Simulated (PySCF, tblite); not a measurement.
# C7H7 radical: changes of charge, EPR parameters, electronic excitations, NMR shifts, part 2 of 4

tblite 0.8.0 and PySCF 2.14.0. Atoms count from 0.

### 11 Single point (C₇H₇+, [CH2+]c1ccccc1): wB97X-D3(BJ)/ma-def2-TZVP

Geometry: PBE0-D3(BJ)/def2-SVP.

The job: settings as JSON, then the geometry in Å.

```
{"job": {"kind": "sp", "xc": "wB97X", "basis": "ma-def2-TZVP", "d3": "d3bj", "grid": 2}, "charge": 1, "multiplicity": 1}
C      2.271284    -0.183890     0.006006
C      0.905596    -0.073411    -0.001844
C      0.282909     1.216709    -0.144763
C     -1.087995     1.317533    -0.150726
C     -1.864214     0.150590    -0.015614
C     -1.286834    -1.125877     0.125496
C      0.082411    -1.246659     0.133583
H      2.914451     0.696867    -0.094949
H      2.763188    -1.156543     0.113580
H      0.912626     2.104292    -0.246989
H     -1.576684     2.287634    -0.258008
H     -2.954883     0.238691    -0.020943
H     -1.926095    -2.004791     0.226789
H      0.560314    -2.223758     0.241443
```

What it wrote:

```text
coarse grid: 11944 points
cycle   1  E = -270.8572798237  dE =  1.699e+00  |g| = 3.203e-01  |ddm| = 3.446e+00
cycle   2  E = -270.8882373950  dE = -3.096e-02  |g| = 1.872e-01  |ddm| = 6.027e-01
cycle   3  E = -270.8964511434  dE = -8.214e-03  |g| = 5.946e-02  |ddm| = 2.622e-01
cycle   4  E = -270.8973919965  dE = -9.409e-04  |g| = 2.555e-02  |ddm| = 1.264e-01
cycle   5  E = -270.8975664981  dE = -1.745e-04  |g| = 4.067e-03  |ddm| = 3.142e-02
cycle   6  E = -270.8975743249  dE = -7.827e-06  |g| = 2.036e-03  |ddm| = 1.011e-02
final grid: 116064 points
cycle   7  E = -270.8745787201  dE = -5.099e-05  |g| = 3.000e-03  |ddm| = 1.030e-01
cycle   8  E = -270.8745804036  dE = -1.683e-06  |g| = 1.956e-03  |ddm| = 9.164e-03
cycle   9  E = -270.8745813038  dE = -9.001e-07  |g| = 4.725e-04  |ddm| = 2.044e-03
cycle  10  E = -270.8745813866  dE = -8.281e-08  |g| = 2.357e-04  |ddm| = 8.924e-04
cycle  11  E = -270.8745814116  dE = -2.504e-08  |g| = 6.926e-05  |ddm| = 3.292e-04
cycle  12  E = -270.8745814168  dE = -5.203e-09  |g| = 3.453e-05  |ddm| = 1.832e-04
converged SCF energy = -270.8745814168
```

Wall time 22 s (1 thread of Arm Neoverse V1, shared host); peak memory 1.2 GiB.

### 12 Single point (C7H7 radical): wB97X-D3(BJ)/ma-def2-TZVP in dichloromethane

Geometry: PBE0-D3(BJ)/def2-SVP.

The job: settings as JSON, then the geometry in Å.

```
{"job": {"kind": "sp", "xc": "wB97X", "basis": "ma-def2-TZVP", "d3": "d3bj", "grid": 2, "solvent": "dichloromethane"}, "charge": 0, "multiplicity": 2}
C      2.319475    -0.186836     0.015953
C      0.916560    -0.073766     0.004189
C      0.276322     1.190124    -0.134852
C     -1.104662     1.295480    -0.145387
C     -1.904706     0.153201    -0.018287
C     -1.299585    -1.102160     0.119453
C      0.080427    -1.218931     0.131118
H      2.954402     0.696139    -0.080892
H      2.802926    -1.160097     0.121797
H      0.895261     2.085686    -0.234013
H     -1.572232     2.277330    -0.253334
H     -2.993343     0.240726    -0.026991
H     -1.919741    -1.996548     0.218284
H      0.546676    -2.201741     0.238842
```

What it wrote:

```text
final grid: 116064 points
cycle   1  E = -271.1312355649  dE = -2.108e-02  |g| = 1.350e-01  |ddm| = 4.125e-01
cycle   2  E = -271.1379084629  dE = -6.673e-03  |g| = 9.491e-02  |ddm| = 2.715e-01
cycle   3  E = -271.1427666880  dE = -4.858e-03  |g| = 1.787e-02  |ddm| = 8.212e-02
cycle   4  E = -271.1433750989  dE = -6.084e-04  |g| = 1.154e-02  |ddm| = 2.605e-02
cycle   5  E = -271.1439087029  dE = -5.336e-04  |g| = 3.136e-03  |ddm| = 4.102e-02
cycle   6  E = -271.1439375096  dE = -2.881e-05  |g| = 1.865e-03  |ddm| = 1.013e-02
cycle   7  E = -271.1439438637  dE = -6.354e-06  |g| = 7.573e-04  |ddm| = 4.679e-03
cycle   8  E = -271.1439461502  dE = -2.287e-06  |g| = 4.002e-04  |ddm| = 2.280e-03
cycle   9  E = -271.1439470712  dE = -9.210e-07  |g| = 1.950e-04  |ddm| = 1.805e-03
cycle  10  E = -271.1439472682  dE = -1.970e-07  |g| = 1.121e-04  |ddm| = 7.146e-04
cycle  11  E = -271.1439473219  dE = -5.367e-08  |g| = 7.328e-05  |ddm| = 3.218e-04
cycle  12  E = -271.1439473540  dE = -3.213e-08  |g| = 2.914e-05  |ddm| = 3.494e-04
cycle  13  E = -271.1439473590  dE = -5.006e-09  |g| = 1.169e-05  |ddm| = 1.470e-04
converged SCF energy = -271.1439473590
```

Run time: 50 s. Hardware: 1 thread of Arm Neoverse V1, shared host; peak memory 1.6 GiB.

### 13 Single point (C₇H₇+, [CH2+]c1ccccc1): wB97X-D3(BJ)/ma-def2-TZVP in dichloromethane

Geometry: PBE0-D3(BJ)/def2-SVP.

The job: settings as JSON, then the geometry in Å.

```
{"job": {"kind": "sp", "xc": "wB97X", "basis": "ma-def2-TZVP", "d3": "d3bj", "grid": 2, "solvent": "dichloromethane"}, "charge": 1, "multiplicity": 1}
C      2.271284    -0.183890     0.006006
C      0.905596    -0.073411    -0.001844
C      0.282909     1.216709    -0.144763
C     -1.087995     1.317533    -0.150726
C     -1.864214     0.150590    -0.015614
C     -1.286834    -1.125877     0.125496
C      0.082411    -1.246659     0.133583
H      2.914451     0.696867    -0.094949
H      2.763188    -1.156543     0.113580
H      0.912626     2.104292    -0.246989
H     -1.576684     2.287634    -0.258008
H     -2.954883     0.238691    -0.020943
H     -1.926095    -2.004791     0.226789
H      0.560314    -2.223758     0.241443
```

What it wrote:

```text
final grid: 116064 points
cycle   1  E = -270.9513032857  dE = -3.475e-04  |g| = 1.309e-02  |ddm| = 3.714e-01
cycle   2  E = -270.9513441196  dE = -4.083e-05  |g| = 9.614e-03  |ddm| = 8.744e-02
cycle   3  E = -270.9513729910  dE = -2.887e-05  |g| = 2.426e-03  |ddm| = 1.191e-02
cycle   4  E = -270.9513775179  dE = -4.527e-06  |g| = 7.381e-04  |ddm| = 1.491e-02
cycle   5  E = -270.9513778583  dE = -3.403e-07  |g| = 3.752e-04  |ddm| = 1.449e-03
cycle   6  E = -270.9513779685  dE = -1.103e-07  |g| = 1.073e-04  |ddm| = 1.694e-03
cycle   7  E = -270.9513779776  dE = -9.026e-09  |g| = 3.658e-05  |ddm| = 3.936e-04
converged SCF energy = -270.9513779776
```

Run time: 20 s. Hardware: 1 thread of Arm Neoverse V1, shared host; peak memory 1.7 GiB.

### 14 Single point (C7H7+ (triplet)): wB97X-D3(BJ)/ma-def2-TZVP

Geometry: PBE0-D3(BJ)/def2-SVP, that of another charge or spin state.

The job: settings as JSON, then the geometry in Å.

```
{"job": {"kind": "sp", "xc": "wB97X", "basis": "ma-def2-TZVP", "d3": "d3bj", "grid": 2}, "charge": 1, "multiplicity": 3}
C      2.319475    -0.186836     0.015953
C      0.916560    -0.073766     0.004189
C      0.276322     1.190124    -0.134852
C     -1.104662     1.295480    -0.145387
C     -1.904706     0.153201    -0.018287
C     -1.299585    -1.102160     0.119453
C      0.080427    -1.218931     0.131118
H      2.954402     0.696139    -0.080892
H      2.802926    -1.160097     0.121797
H      0.895261     2.085686    -0.234013
H     -1.572232     2.277330    -0.253334
H     -2.993343     0.240726    -0.026991
H     -1.919741    -1.996548     0.218284
H      0.546676    -2.201741     0.238842
```

What it wrote:

```text
coarse grid: 11944 points
cycle   1  E = -270.7671576687  dE =  1.770e+00  |g| = 2.578e-01  |ddm| = 2.519e+00
cycle   2  E = -270.8059647053  dE = -3.881e-02  |g| = 1.756e-01  |ddm| = 4.865e-01
cycle   3  E = -270.8215869949  dE = -1.562e-02  |g| = 4.197e-02  |ddm| = 1.832e-01
cycle   4  E = -270.8234761218  dE = -1.889e-03  |g| = 1.608e-02  |ddm| = 1.128e-01
cycle   5  E = -270.8238645905  dE = -3.885e-04  |g| = 7.787e-03  |ddm| = 2.639e-02
cycle   6  E = -270.8240564218  dE = -1.918e-04  |g| = 3.179e-03  |ddm| = 2.017e-02
cycle   7  E = -270.8240897443  dE = -3.332e-05  |g| = 1.392e-03  |ddm| = 9.162e-03
cycle   8  E = -270.8240942992  dE = -4.555e-06  |g| = 7.045e-04  |ddm| = 3.593e-03
final grid: 116064 points
cycle   9  E = -270.8011604555  dE = -5.081e-05  |g| = 1.777e-03  |ddm| = 7.168e-02
cycle  10  E = -270.8011625115  dE = -2.056e-06  |g| = 8.958e-04  |ddm| = 6.078e-03
cycle  11  E = -270.8011631372  dE = -6.257e-07  |g| = 3.404e-04  |ddm| = 1.355e-03
cycle  12  E = -270.8011634411  dE = -3.039e-07  |g| = 1.980e-04  |ddm| = 8.027e-04
cycle  13  E = -270.8011635924  dE = -1.513e-07  |g| = 1.333e-04  |ddm| = 5.250e-04
cycle  14  E = -270.8011636882  dE = -9.583e-08  |g| = 4.115e-05  |ddm| = 6.557e-04
cycle  15  E = -270.8011636961  dE = -7.950e-09  |g| = 2.174e-05  |ddm| = 1.640e-04
converged SCF energy = -270.8011636961
```

Run time: 57 s. Hardware: 1 thread of Arm Neoverse V1, shared host; peak memory 1.6 GiB.

### 15 Changes of charge: wB97X-D3(BJ)/ma-def2-TZVP

This step combines the energies above: geometries from PBE0-D3(BJ)/def2-SVP, zero-point and thermal terms from GFN2-xTB.

The job, as its differences from that of step 14:

```diff
@@ -1,2 +1,2 @@
-{"job": {"kind": "sp", "xc": "wB97X", "basis": "ma-def2-TZVP", "d3": "d3bj", "grid": 2}, "charge": 1, "multiplicity": 3}
+{"job": {"kind": "rx", "dirs": [1], "geom": {"xc": "PBE0", "basis": "def2-SVP", "d3": "d3bj", "grid": 1}, "level": {"xc": "wB97X", "basis": "ma-def2-TZVP", "d3": "d3bj", "solvents": ["dichloromethane"]}}, "charge": 0, "multiplicity": 2}
 C      2.319475    -0.186836     0.015953
```

Output (the driver's rows laid out field by field):

```text
ionisation and electron attachment, wB97X-D3(BJ)/ma-def2-TZVP // PBE0-D3(BJ)/def2-SVP

row 1
  change                  oxidation
  charge                  1
  multiplicity            1
  vertical_ev             7.3117
  vertical_s2             0.0
  formula                 C7H7
  smiles                  [CH2+]c1ccccc1
  kept                    yes
  pieces                  1
  point_group             C2v
  adiabatic_electronic_ev 7.2141
  adiabatic_ev            7.2102
  free_energy_ev          7.221
  s2                      0.0
  bonds_moved             0 1 1.408 1.37; 1 2 1.424 1.44; 1 6 1.424 1.44; 2 3 1.385 1.375
  charge_moved            0 C 0.255; 4 C 0.161; 2 C 0.114; 6 C 0.114
  vertical_back_ev        7.1558
  relaxation_parent_ev    0.0583
  relaxation_ion_ev       0.0976
  reorganisation_ev       0.1559
  solution                solvent dichloromethane, absolute_potential_v 5.247, solvation_parent_kj -11.16, solvation_ion_kj -201.63

row 2
  change                  oxidation
  charge                  1
  multiplicity            3
  vertical_ev             9.2119
  vertical_s2             2.039
  not_relaxed             yes
```

It took 5.9 min on 1 thread of Arm Neoverse V1, shared host; peak memory 1.6 GiB.

Energy taken up on oxidation, or given off on reduction (eV; adiabatic with zero-point energy):

```tsv
change	product	vertical	adiabatic	free energy	reorganisation	⟨S²⟩
oxidation (multiplicity 1)	[CH2+]c1ccccc1	7.31	7.21	7.22	0.16	0.00
oxidation (multiplicity 3)	–	9.21	–	–	–	–
```

On oxidation to multiplicity 1 charge changes most on C0 (+0.26 e), C4 (+0.16 e), C2 (+0.11 e); the bond C0–C1 goes from 1.408 to 1.370 Å; the absolute potential is 5.25 V in dichloromethane.

### 16 EPR parameters: UKS B3LYP, pcH-1 on C H

The job, as its differences from that of step 15:

```diff
@@ -1,2 +1,2 @@
-{"job": {"kind": "rx", "dirs": [1], "geom": {"xc": "PBE0", "basis": "def2-SVP", "d3": "d3bj", "grid": 1}, "level": {"xc": "wB97X", "basis": "ma-def2-TZVP", "d3": "d3bj", "solvents": ["dichloromethane"]}}, "charge": 0, "multiplicity": 2}
+{"job": {"kind": "epr", "basis": "pcH-1"}, "charge": 0, "multiplicity": 2}
 C      2.319475    -0.186836     0.015953
```

Method: UKS B3LYP, pcH-1 on C H, non-relativistic, mean-field spin-orbit, GIAO.

What it wrote:

```text
UKS, coarse grid
  cycle   1  E = -270.89249727  |g| = 2.66e-01
  cycle   2  E = -270.89217920  |g| = 2.80e-01
  cycle   3  E = -270.93461631  |g| = 3.83e-02
  cycle   4  E = -270.93507870  |g| = 3.19e-02
  cycle   5  E = -270.93570148  |g| = 8.14e-03
  cycle   6  E = -270.93576360  |g| = 6.27e-03
  cycle   7  E = -270.93579998  |g| = 2.56e-03
  cycle   8  E = -270.93580846  |g| = 1.10e-03
  cycle   9  E = -270.93580947  |g| = 4.56e-04
UKS, final grid
  cycle   1  E = -270.93581044  |g| = 4.50e-04
  cycle   2  E = -270.93581049  |g| = 6.26e-04
  cycle   3  E = -270.93581070  |g| = 1.34e-04
  cycle   4  E = -270.93581074  |g| = 1.36e-04
  cycle   5  E = -270.93581077  |g| = 3.33e-05
  cycle   6  E = -270.93581077  |g| = 1.34e-05
E = -270.93581077 Eh   <S^2> = 0.7807 (exact 0.7500)
g shifts (ppm)      1          2          3
  rmc          -141       -141       -141
  gc              0         27         36
  oz_so          -3        573        596
  total        -143        460        491
hyperfine (MHz)  atom isotope    a_iso     a_fc   dipolar eigenvalues
    0   13C      66.43      66.43    -60.58    -59.48    120.06
    1   13C     -42.35     -42.35    -20.90      8.46     12.44
    2   13C      24.16      24.16    -18.57    -18.22     36.78
    3   13C     -21.38     -21.38    -15.89      7.13      8.77
    4   13C      25.36      25.36    -21.59    -19.87     41.46
    5   13C     -21.38     -21.38    -15.89      7.12      8.77
    6   13C      24.15      24.15    -18.56    -18.21     36.77
    7    1H     -48.05     -48.05    -27.28     -1.39     28.67
    8    1H     -48.05     -48.05    -27.28     -1.39     28.67
    9    1H     -15.70     -15.70     -5.73     -2.33      8.07
   10    1H       6.65       6.65     -2.18     -1.18      3.36
   11    1H     -17.89     -17.89    -10.35     -0.31     10.66
   12    1H       6.65       6.65     -2.18     -1.18      3.36
   13    1H     -15.70     -15.70     -5.73     -2.34      8.06
```

It took 43 s on 1 thread of Arm Neoverse V1, shared host; peak memory 1 GiB.

Principal g values 2.00218, 2.00278, 2.00281; g(iso) = 2.00259, against 2.00232 for a free electron.

Hyperfine couplings; where a row names several nuclei, a(iso) is their mean (it holds for fast rotation or exchange) and the dipolar term the largest among them:

```tsv
nuclei	isotope	a(iso) (MHz)	a(iso) (G, at g = 2.0023)	largest dipolar term (MHz)
C0	13C	66.4	23.7	120.1
H7, H8	1H	-48.0	-17.1	28.7
C1	13C	-42.3	-15.1	-20.9
C4	13C	25.4	9.0	41.5
C2, C6	13C	24.2	8.6	36.8
C3, C5	13C	-21.4	-7.6	-15.9
H11	1H	-17.9	-6.4	10.7
H9, H13	1H	-15.7	-5.6	8.1
H10, H12	1H	6.6	2.4	3.4
```

Mulliken spin populations:

C0 0.79; C1 -0.20; C2 0.24; C3 -0.13; C4 0.28; C5 -0.13; C6 0.24; H7 -0.03; H8 -0.03; H9 -0.01; H10 0.00; H11 -0.01; H12 0.00; H13 -0.01

In first order the couplings over 0.8 MHz of 1H give 54 distinct lines over 56.6 G, if the averaged nuclei exchange fast.

### 17 Electronic excitations (C₇H₇+, [CH2+]c1ccccc1): TDDFT CAM-B3LYP/def2-SVPD

The job: settings as JSON, then the geometry in Å.

```
{"job": {"kind": "uv", "xc": "CAM-B3LYP", "basis": "def2-SVPD", "nstates": 6, "ntriplets": 0}, "charge": 1, "multiplicity": 1}
C      2.271284    -0.183890     0.006006
C      0.905596    -0.073411    -0.001844
C      0.282909     1.216709    -0.144763
C     -1.087995     1.317533    -0.150726
C     -1.864214     0.150590    -0.015614
C     -1.286834    -1.125877     0.125496
C      0.082411    -1.246659     0.133583
H      2.914451     0.696867    -0.094949
H      2.763188    -1.156543     0.113580
H      0.912626     2.104292    -0.246989
H     -1.576684     2.287634    -0.258008
H     -2.954883     0.238691    -0.020943
H     -1.926095    -2.004791     0.226789
H      0.560314    -2.223758     0.241443
```

Method: TDDFT CAM-B3LYP/def2-SVPD, vertical, gas phase, core orbitals frozen in the response.

What it wrote:

```text
coarse grid: 11944 points
cycle   1  E = -270.2173083347  dE =  1.448e+00  |g| = 2.521e-01  |ddm| = 2.287e+01
cycle   2  E = -270.2297765195  dE = -1.247e-02  |g| = 2.112e-01  |ddm| = 2.694e+00
cycle   3  E = -270.2412226867  dE = -1.145e-02  |g| = 6.644e-02  |ddm| = 1.040e+00
cycle   4  E = -270.2423439255  dE = -1.121e-03  |g| = 2.935e-02  |ddm| = 3.595e-01
cycle   5  E = -270.2425702646  dE = -2.263e-04  |g| = 3.783e-03  |ddm| = 1.222e-01
cycle   6  E = -270.2425745007  dE = -4.236e-06  |g| = 1.624e-03  |ddm| = 3.411e-02
final grid: 116064 points
cycle   7  E = -270.3003715834  dE = -3.231e-05  |g| = 3.747e-03  |ddm| = 1.893e-01
cycle   8  E = -270.3003724026  dE = -8.192e-07  |g| = 3.463e-03  |ddm| = 4.984e-02
cycle   9  E = -270.3003755118  dE = -3.109e-06  |g| = 6.316e-04  |ddm| = 1.832e-02
cycle  10  E = -270.3003756102  dE = -9.832e-08  |g| = 1.231e-04  |ddm| = 3.749e-03
cycle  11  E = -270.3003756152  dE = -5.043e-09  |g| = 5.192e-05  |ddm| = 1.018e-03
cycle  12  E = -270.3003756160  dE = -7.975e-10  |g| = 1.784e-05  |ddm| = 2.005e-04
converged SCF energy = -270.3003756160

Static polarisability (au): isotropic 78.398, principal 41.404 78.956 114.834

Singlet excitations
state   eV       nm        f      main configurations
  1   3.2805    377.9   0.03392   H->L 0.99
  2   4.8157    257.5   0.38802   H-1->L 0.95
  3   4.8935    253.4   0.00002   H-2->L 0.97
  4   5.4013    229.5   0.00018   H-3->L 0.96
  5   6.4992    190.8   0.00000   H-5->L 0.94
  6   6.7595    183.4   0.16696   H-4->L 0.70, H->L+1 0.28
```

Wall time 25 s (1 thread of Arm Neoverse V1, shared host); peak memory 1 GiB.

The orbitals next to the gap, with their largest atomic shares:

```tsv
orbital	eV	atoms
HOMO−3	-16.99	C4 20 %, C3 13 %, C5 13 %
HOMO−2	-16.49	C5 13 %, C3 13 %, C1 12 %
HOMO−1	-14.90	C1 21 %, C4 21 %, C0 18 %
HOMO	-14.13	C6 21 %, C2 21 %, C5 20 %
LUMO	-7.86	C0 32 %, C4 17 %, C2 12 %
LUMO+1	-4.35	C3 19 %, C5 19 %, C6 18 %
LUMO+2	-3.64	C1 23 %, C0 16 %, C4 16 %
```

With each of the 6 states as a Gaussian band of 0.4 eV half-width at 1/e, the curve within the window shown has maxima at 378 nm (ε 1,400), 258 nm (ε 16,000), 184 nm (ε 6,800) L/(mol cm). Beyond the last state computed it falls off for lack of states. The curve at chosen wavelengths:

```tsv
nm	ε (L/mol/cm)
176	3852
187	6214
199	1268
210	88
222	363
233	3020
245	10549
256	15596
268	12745
279	6806
290	2631
302	721
313	245
325	256
336	478
348	824
359	1130
370	1327
382	1365
393	1250
405	1025
416	790
428	554
439	379
451	239
462	151
```

Ground-state properties from the same run:

```tsv
property	computed
polarisability (Å³)	11.62
HOMO–LUMO gap (eV)	6.27
−ε(HOMO) (eV)	14.13
```

(Continued in part 3 of 4.)
